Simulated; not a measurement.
# CH3BBrO: vertical spin-state energies from a Python script

Which spin state of CH3BBrO lies lowest at this geometry? Aim: vertical spin-state energies, for CH3BBrO, run from a script. SMILES: CO[B]Br.

Program: an electronic-structure code, driven from Python. Level of theory: r2SCAN/6-31G*. These are calculated values, not measurements.

**1. Starting point**

Bond lengths: C1–O2 1.349 Å, O2–B3 1.485 Å, B3–Br4 1.992 Å, C1–H5 1.176 Å, C1–H6 1.107 Å, C1–H7 1.139 Å. Angles: C1–O2–B3 107.9°, O2–C1–H5 111.5°, O2–C1–H6 116.7°, O2–C1–H7 110.4°, H5–C1–H6 107.5°, H5–C1–H7 103.9°, H6–C1–H7 105.8°, O2–B3–Br4 117.8°.

The script holds or builds the structure itself.

**2. The script**

Input file spin_ch3bbro.py:

```python
# -*- coding: utf-8 -*-
"""Gap between spin states of CH3BBrO at one geometry."""

import logging
import sys
import warnings

import dft as az

logging.basicConfig(stream=sys.stdout, format="%(levelname)s:%(name)s:%(message)s")
logger = logging.getLogger("ch3bbro")
logger.setLevel(logging.INFO)

BASIS_SET = "6-31G*"
FUNCTIONAL = "r2scan"


def main():
    warnings.simplefilter("ignore", az.DeckWarning)

    ch3bbro = (
        az.Crystal.molecule()
        .atom("C", (-0.0697, 0.7835, 0.0939))
        .atom("O", (0.8868, -0.0383, -0.3844))
        .atom("B", (0.2285, -1.2883, -0.8405))
        .atom("Br", (0.1199, -2.804, 0.4473))
        .atom("H", (-0.8402, 1.0819, -0.7424))
        .atom("H", (-0.6482, 0.4197, 0.9652))
        .atom("H", (0.3841, 1.7774, 0.4153))
    )

    calculation = ch3bbro.calculation()
    calculation = calculation.basis(gaussian=BASIS_SET)
    calculation = calculation.functional(FUNCTIONAL)
    found = {}
    for unpaired in [1, 3]:
        report = calculation.spin("collinear", total=unpaired).run(threads=1).report
        s = unpaired / 2
        found[unpaired] = report["free_energy_ev"]
        logger.info(f"2S+1 = {unpaired + 1}: E = {found[unpaired]:.5f} eV, <S^2> = {abs(report['mean_field']['state']['spin_squared']):.3f} (pure state {s * (s + 1):.2f})")
    lowest = min(found, key=found.get)
    for unpaired, e in found.items():
        logger.info(f"multiplicity {unpaired + 1}: {96.485332 * (e - found[lowest]):.1f} kJ/mol above the lowest")


if __name__ == "__main__":
    main()
```

**3. The calls as engine input**

The package turns the script's settings into the engine's input (first run):

```yaml
crystal:
  periodic: [false, false, false]
  atoms:
    - { symbol: C, position_ang: [-0.0697, 0.7835, 0.0939] }
    - { symbol: O, position_ang: [0.8868, -0.0383, -0.3844] }
    - { symbol: B, position_ang: [0.2285, -1.2883, -0.8405] }
    - { symbol: Br, position_ang: [0.1199, -2.804, 0.4473] }
    - { symbol: H, position_ang: [-0.8402, 1.0819, -0.7424] }
    - { symbol: H, position_ang: [-0.6482, 0.4197, 0.9652] }
    - { symbol: H, position_ang: [0.3841, 1.7774, 0.4153] }
basis:
  gaussian:
    orbitals: "6-31G*"
hamiltonian:
  xc: r2scan
magnetization:
  spin_polarized: true
  initial_magnetization: 1.0
```

**4. The run**

Launch:

```bash
python spin_ch3bbro.py
```

The log of the run:

```text
INFO:ch3bbro:2S+1 = 2: E = -73843.44381 eV, <S^2> = 0.755 (pure state 0.75)
INFO:ch3bbro:2S+1 = 4: E = -73839.24037 eV, <S^2> = 3.756 (pure state 3.75)
INFO:ch3bbro:multiplicity 2: 0.0 kJ/mol above the lowest
INFO:ch3bbro:multiplicity 4: 405.6 kJ/mol above the lowest
```

It took 25 s on 1 thread of Arm Neoverse V1, shared host; peak memory 0.24 GiB.

**5. What changed from run to run**

The engine's inputs for the other runs:

Run 2, against run 1:

```diff
@@ -18 +18 @@
-  initial_magnetization: 1.0
+  initial_magnetization: 3.0
```

Lines on the test bed's own set-up are left out of the output.

A comment line of the script is reworded here; the code is as run.

**6. The engine's runs**

The 2 runs, in the order started:

```csv
run,2S+1,energy from run 1 (eV),<S²>,SCF cycles,CPU time (s)
1,2,0.0000,0.75,18,8
2,4,4.2034,3.76,50,16
```

**7. Outcome**

| quantity | value |
| --- | --- |
| runs compared | 2 |
| lowest | run 1 (2S+1 = 2) |
| next above it by | 4.203 eV |

In words: In order: multiplicity 2 (+0.00 eV) and multiplicity 4 (+4.20 eV), all at the one geometry. Reading the output:
- The geometry is a force-field or estimated start, not a minimum of this method, and the basis set is short of its limit. All parts are taken at fixed geometry, without zero-point energy.
- The species is open-shell (spin multiplicity 2).
